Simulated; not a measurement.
C2H2BrCl, SMILES C=C(Cl)Br: an atomisation energy, run with the Python package of the program (0.2.0).

`c2h2brcl_tae.py`
```python
from collections import Counter

import dft as az

BASIS = "cc-pVDZ"
XC = "pbe"


def single_point(molecule, charge=0, unpaired=0):
    calc = molecule.calculation().basis(gaussian=BASIS).functional(XC).scf(lower_state_search="light")
    if charge:
        calc = calc.charge(charge)
    if unpaired:
        calc = calc.spin("collinear", total=unpaired)
    return calc.run(threads=1).report["free_energy_ev"]

GEOMETRY = """
C     0.56510    0.19290    0.54700
C    -0.38080   -0.15880   -0.37820
Cl   -1.49700    0.99730   -1.08340
Br   -0.43540   -1.91260   -0.95410
H     1.21250   -0.47090    0.96790
H     0.57770    1.28810    0.85460
"""

geometry = az.Crystal.molecule()
for line in GEOMETRY.strip().splitlines():
    symbol, *xyz = line.split()
    geometry = geometry.atom(symbol, [float(v) for v in xyz])

unpaired = {"C": 2, "Cl": 1, "Br": 1, "H": 1}
counts = Counter(site.symbol for site in geometry.cartesian_sites)
atom_energy = {s: single_point(az.Crystal.molecule().atom(s, (0, 0, 0)), 0, unpaired[s]) for s in counts}
whole = single_point(geometry, 0, 0)
for s, e in atom_energy.items():
    print(f"{s:2s} x{counts[s]}  {e:14.5f} eV")
print(f"C2H2BrCl: {whole:.5f} eV")
split = sum(counts[s] * e for s, e in atom_energy.items()) - whole
print(f"atomisation energy (no zero-point term): {96.485332 * split:.1f} kJ/mol, {split / sum(counts.values()):.3f} eV an atom")
```

What does it cost to take this molecule apart into atoms?

2152.4 kJ/mol from the electronic energies, without the zero-point term.

The output:

```console
$ python c2h2brcl_tae.py
C  x2     -1028.27851 eV
Cl x1    -12515.85461 eV
Br x1    -70033.74717 eV
H  x2       -13.56836 eV
C2H2BrCl: -84655.60383 eV
atomisation energy (no zero-point term): 2152.4 kJ/mol, 3.718 eV an atom
```

Caveats:
- These settings explore the input space; basis and method may be short of convergence.
- The geometry is a force-field or estimated start, not a minimum of this method, and the basis set is short of its limit. All parts are taken at fixed geometry, without zero-point energy.
- For Al to Cl the sets with a tight d function, cc-pV(X+d)Z, are usual.
- This functional overbinds, so such energies come out a few per cent too high (LDA far more).
- The spin-orbit lowering of heavy atoms is left out.
- Wall time of the script: 3.3 s on 1 thread of Arm Neoverse V2 (shared host), peak memory 0.19 GiB.

(Lines on the test bed's own set-up are left out of the output.)
